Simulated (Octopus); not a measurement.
# A workflow on InClF2 (SMILES [F][In]([F])[Cl]), part 2 of 4

Octopus 16.4. The steps go on from the part before.

## Step 3: Energy and gradient at PBE (scalar, in the pseudopotentials, hgh_lda potentials, box margin 4 angstrom, extra states 0, grid spacing 0.138 angstrom, mix field default) (run 5)

Command:

```bash
$ OMP_NUM_THREADS=1 octopus > gs.log
```

What it wrote:

```text
Version                : 16.4
************************** Calculation Mode **************************
Input: [CalculationMode = gs]
Input: [SpinComponents = unpolarized]
******************************* Space ********************************
Octopus will run in 3 dimension(s).
Octopus will treat the system as periodic in 0 dimension(s).
Input: [AllElectronType = no]
Input: [PseudopotentialSet = hgh_lda]
Reading Coordinates from Coordinates block
****************************** Species *******************************
  Species 'F'
    type             : pseudopotential
    file format      : HGH
    valence charge   : 7.0
    atomic number    :   9
    form on file     : kleinman-bylander
    lmax             : 1
    llocal           : -1
    projectors per l : 3
    total projectors : 6
    application form : kleinman-bylander
    orbitals         :  4
    bound orbitals   :  4
  Species 'In'
    type             : pseudopotential
    file format      : HGH
    valence charge   : 3.0
    atomic number    :  49
    form on file     : kleinman-bylander
    lmax             : 2
    llocal           : -1
    projectors per l : 3
    total projectors : 9
    application form : kleinman-bylander
    orbitals         :  4
    bound orbitals   :  4
  Species 'Cl'
    type             : pseudopotential
    file format      : HGH
    valence charge   : 7.0
    atomic number    :  17
    form on file     : kleinman-bylander
    lmax             : 1
    llocal           : -1
    projectors per l : 3
    total projectors : 6
    application form : kleinman-bylander
    orbitals         :  4
    bound orbitals   :  4
***************************** Symmetries *****************************
Symmetry elements :
Symmetry group    : C1
Input: [CurvMethod = curv_affine]
Input: [DerivativesStencil = stencil_star]
Input: [SmearingFunction = semiconducting]
Input: [SymmetrizeDensity = no]
******************************* States *******************************
Total electronic charge  =       24.000
Number of states         =       12
States block-size        =        4
************************** Parallelization ***************************
Info: Octopus will run in *serial*
******************************** Grid ********************************
Simulation Box:
  Type = minimum
  Radius  [A] =   4.000
Main mesh:
  Spacing [A] = ( 0.138, 0.138, 0.138)    volume/point [A^3] =      0.00263
  # inner mesh =     213018
  # total mesh =     280839
  Grid Cutoff [eV] =  1974.533325    Grid Cutoff [Ry] =   145.125535
Input: [StatesPack = yes]
** Warning:
**   The XCFunctional that you selected does not match the one used
**   to generate the pseudopotentials.
Input: [StatesOrthogonalization = cholesky_serial]
**************************** Theory Level ****************************
Input: [TheoryLevel = kohn_sham]
Exchange-correlation:
  Exchange
    Perdew, Burke & Ernzerhof (GGA)
  Correlation
    Perdew, Burke & Ernzerhof (GGA)
****************************** Hartree *******************************
Input: [DressedOrbitals = no]
The chosen Poisson solver is 'interpolating scaling functions'
Input: [FilterPotentials = filter_TS]
Info: Pseudopotential for F
  Radii for localized parts:
    local part     =  0.5 A
    non-local part =  0.6 A
    orbitals       =  3.5 A
Info: Pseudopotential for In
  Radii for localized parts:
    local part     =  1.3 A
    non-local part =  3.0 A
    orbitals       =  6.9 A
Info: Pseudopotential for Cl
  Radii for localized parts:
    local part     =  0.9 A
    non-local part =  1.1 A
    orbitals       =  4.2 A
Input: [RelativisticCorrection = non_relativistic]
Input: [DFTULevel = dft_u_none]
Input: [MagneticConstrain = 0]
****************** Approximate memory requirements *******************
Mesh
  global  :       2.1 MiB
  local   :       8.6 MiB
  total   :      10.7 MiB
States
  real    :      25.7 MiB (par_kpoints + par_states + par_domains)
  complex :      51.4 MiB (par_kpoints + par_states + par_domains)
Info: Generating external potential
      done.
Input: [InteractionTiming = timing_exact]
Info: Octopus initialization completed.
Info: Starting calculation mode.
Info: Allocating ground state wave-functions
      Block       1 contains       4 states:       1 -       4
      Block       2 contains       4 states:       5 -       8
      Block       3 contains       4 states:       9 -      12
Info: Ground-state allocation done.
Info: Could not find 'restart/gs' directory for restart.
Info: No restart information will be read.
** Warning:
**   Unable to read wavefunctions.
**   Starting from scratch!
**************************** Eigensolver *****************************
Input: [Eigensolver = cg]
Input: [Preconditioner = pre_filter]
Input: [PreconditionerFilterFactor = 0.5000]
Input: [SubspaceDiagonalization = standard]
Input: [MixField = potential] (what to mix during SCF cycles)
Input: [MixingScheme = broyden]
Info: Mixing uses    4 steps and restarts after   20 steps.
Input: [LCAOStart = lcao_states]
Input: [LCAOScaleFactor = 1.000]
Input: [LCAOMaximumOrbitalRadius = 10.58 A]
Info: Double-precision storage for     4 extra orbitals will be allocated.
Info: Unnormalized total charge =     23.993421
Info: Renormalized total charge =     24.000000
Info: Setting up Hamiltonian.
Info: Performing initial LCAO calculation with     16 orbitals.
Info: Getting Hamiltonian matrix elements.
Eigenvalues [eV]
 #st  Spin   Eigenvalue      Occupation
   1   --   -31.654948       2.000000
   2   --   -31.492674       2.000000
   3   --   -21.892788       2.000000
   4   --   -14.954667       2.000000
   5   --   -14.253030       2.000000
   6   --   -14.119143       2.000000
   7   --   -13.878643       2.000000
   8   --   -12.613013       2.000000
   9   --   -12.255587       2.000000
  10   --   -10.842244       2.000000
  11   --    -9.494605       2.000000
  12   --    -9.475473       2.000000
Info: Ground-state restart information will be written to 'restart/gs'.
Info: SCF using real wavefunctions.
Info: Starting SCF iteration.
*********************** SCF CYCLE ITER #    1 ************************
 etot  = -1.97336960E+03 abs_ev   =  4.73E+00 rel_ev   =  1.19E-02
 ediff =        7.25E+01 abs_dens =  3.60E+00 rel_dens =  1.50E-01
Converged eigenvectors: 0
#  State  Eigenvalue [eV]  Occupation    Error
      1      -31.781777    2.000000   ( 4.4E-02)
      2      -31.593707    2.000000   ( 4.2E-02)
      3      -21.942470    2.000000   ( 2.5E-02)
      4      -15.376734    2.000000   ( 8.2E-02)
      5      -14.655972    2.000000   ( 9.9E-02)
      6      -14.557413    2.000000   ( 1.1E-01)
      7      -14.179560    2.000000   ( 7.3E-02)
      8      -12.724064    2.000000   ( 4.5E-02)
      9      -12.351292    2.000000   ( 4.1E-02)
     10      -11.040989    2.000000   ( 4.3E-02)
     11       -9.557660    2.000000   ( 2.8E-02)
     12       -9.529029    2.000000   ( 2.5E-02)
                                                                     ^
*********************** SCF CYCLE ITER #    2 ************************
 etot  = -1.84534815E+03 abs_ev   =  5.26E+01 rel_ev   =  1.52E-01
 ediff =        4.70E+00 abs_dens =  1.65E+00 rel_dens =  6.89E-02
Converged eigenvectors: 0
#  State  Eigenvalue [eV]  Occupation    Error
      1      -28.555267    2.000000   ( 2.4E-02)
      2      -28.365148    2.000000   ( 2.2E-02)
      3      -21.548662    2.000000   ( 8.1E-03)
      4      -12.834943    2.000000   ( 3.3E-02)
      5      -11.496936    2.000000   ( 2.8E-02)
      6      -11.399158    2.000000   ( 3.1E-02)
      7      -11.144658    2.000000   ( 2.9E-02)
      8      -10.571288    2.000000   ( 3.3E-02)
      9       -9.559859    2.000000   ( 5.0E-02)
     10       -9.356133    2.000000   ( 4.2E-02)
     11       -9.136077    2.000000   ( 2.5E-02)
     12       -9.041311    2.000000   ( 2.5E-02)
                                                                     ^
[eigenvalue tables of the cycles between left out]
*********************** SCF CYCLE ITER #    3 ************************
 etot  = -1.78798203E+03 abs_ev   =  1.85E+01 rel_ev   =  5.64E-02
 ediff =        2.11E+00 abs_dens =  7.97E-01 rel_dens =  3.32E-02
*********************** SCF CYCLE ITER #    4 ************************
 etot  = -1.81363555E+03 abs_ev   =  7.38E+00 rel_ev   =  2.20E-02
 ediff =        9.43E-01 abs_dens =  3.98E-01 rel_dens =  1.66E-02
*********************** SCF CYCLE ITER #    5 ************************
 etot  = -1.80482841E+03 abs_ev   =  4.73E+00 rel_ev   =  1.43E-02
 ediff =        3.24E-01 abs_dens =  9.94E-02 rel_dens =  4.14E-03
*********************** SCF CYCLE ITER #    6 ************************
 etot  = -1.79597576E+03 abs_ev   =  2.69E+00 rel_ev   =  8.23E-03
 ediff =        3.25E-01 abs_dens =  1.28E-01 rel_dens =  5.35E-03
*********************** SCF CYCLE ITER #    7 ************************
 etot  = -1.79699691E+03 abs_ev   =  3.23E-01 rel_ev   =  9.85E-04
 ediff =        3.75E-02 abs_dens =  1.57E-02 rel_dens =  6.53E-04
*********************** SCF CYCLE ITER #    8 ************************
 etot  = -1.79922322E+03 abs_ev   =  6.67E-01 rel_ev   =  2.03E-03
 ediff =        8.18E-02 abs_dens =  3.36E-02 rel_dens =  1.40E-03
*********************** SCF CYCLE ITER #    9 ************************
 etot  = -1.79959853E+03 abs_ev   =  9.25E-02 rel_ev   =  2.81E-04
 ediff =        1.38E-02 abs_dens =  5.95E-03 rel_dens =  2.48E-04
*********************** SCF CYCLE ITER #   10 ************************
 etot  = -1.79933633E+03 abs_ev   =  9.84E-02 rel_ev   =  3.00E-04
 ediff =        9.64E-03 abs_dens =  5.33E-03 rel_dens =  2.22E-04
*********************** SCF CYCLE ITER #   11 ************************
 etot  = -1.79921564E+03 abs_ev   =  2.46E-02 rel_ev   =  7.48E-05
 ediff =        4.44E-03 abs_dens =  1.97E-03 rel_dens =  8.21E-05
*********************** SCF CYCLE ITER #   12 ************************
 etot  = -1.79929117E+03 abs_ev   =  3.20E-02 rel_ev   =  9.73E-05
 ediff =        2.78E-03 abs_dens =  1.35E-03 rel_dens =  5.61E-05
*********************** SCF CYCLE ITER #   13 ************************
 etot  = -1.79927272E+03 abs_ev   =  6.47E-03 rel_ev   =  1.97E-05
 ediff =        6.78E-04 abs_dens =  2.81E-04 rel_dens =  1.17E-05
*********************** SCF CYCLE ITER #   14 ************************
 etot  = -1.79926539E+03 abs_ev   =  1.79E-03 rel_ev   =  5.46E-06
 ediff =        2.69E-04 abs_dens =  1.90E-04 rel_dens =  7.92E-06
*********************** SCF CYCLE ITER #   15 ************************
 etot  = -1.79927195E+03 abs_ev   =  2.03E-03 rel_ev   =  6.19E-06
 ediff =        2.41E-04 abs_dens =  8.27E-05 rel_dens =  3.45E-06
*********************** SCF CYCLE ITER #   16 ************************
 etot  = -1.79927347E+03 abs_ev   =  3.06E-04 rel_ev   =  9.31E-07
 ediff =        5.61E-05 abs_dens =  3.35E-05 rel_dens =  1.40E-06
*********************** SCF CYCLE ITER #   17 ************************
 etot  = -1.79927307E+03 abs_ev   =  1.57E-04 rel_ev   =  4.77E-07
 ediff =        1.48E-05 abs_dens =  7.49E-06 rel_dens =  3.12E-07
Converged eigenvectors: 0
#  State  Eigenvalue [eV]  Occupation    Error
      1      -27.613164    2.000000   ( 9.8E-07)
      2      -27.390127    2.000000   ( 1.2E-06)
      3      -21.009923    2.000000   ( 6.8E-07)
      4      -12.305696    2.000000   ( 5.0E-07)
      5      -10.771236    2.000000   ( 5.9E-07)
      6      -10.623436    2.000000   ( 4.5E-07)
      7      -10.194936    2.000000   ( 3.5E-07)
      8       -9.906451    2.000000   ( 2.2E-07)
      9       -8.886139    2.000000   ( 5.0E-07)
     10       -8.682012    2.000000   ( 1.1E-06)
     11       -8.537849    2.000000   ( 3.3E-07)
     12       -8.323547    2.000000   ( 2.9E-07)
                                                                     ^
*********************** SCF CYCLE ITER #   18 ************************
 etot  = -1.79927296E+03 abs_ev   =  4.92E-05 rel_ev   =  1.50E-07
 ediff =        3.90E-06 abs_dens =  3.44E-06 rel_dens =  1.44E-07
Converged eigenvectors: 0
#  State  Eigenvalue [eV]  Occupation    Error
      1      -27.613162    2.000000   ( 4.3E-07)
      2      -27.390123    2.000000   ( 2.4E-07)
      3      -21.009922    2.000000   ( 5.8E-07)
      4      -12.305695    2.000000   ( 1.2E-07)
      5      -10.771233    2.000000   ( 1.4E-07)
      6      -10.623435    2.000000   ( 1.4E-07)
      7      -10.194933    2.000000   ( 8.4E-08)
      8       -9.906450    2.000000   ( 7.9E-08)
      9       -8.886137    2.000000   ( 1.3E-07)
     10       -8.682010    2.000000   ( 1.5E-07)
     11       -8.537848    2.000000   ( 8.6E-08)
     12       -8.323544    2.000000   ( 1.7E-07)
                                                                     ^
Info: SCF converged in   18 iterations
** Warning:
**   Some of the states are not fully converged!
Info: Number of matrix-vector products:       4061
Octopus emitted 3 warnings.
```

Wall time 61 s (1 thread of Arm Neoverse V1, shared host); peak memory 0.23 GiB.

Run 6 isn't shown in full; the table further down has it.

(Part 2 of 4 ends here.)
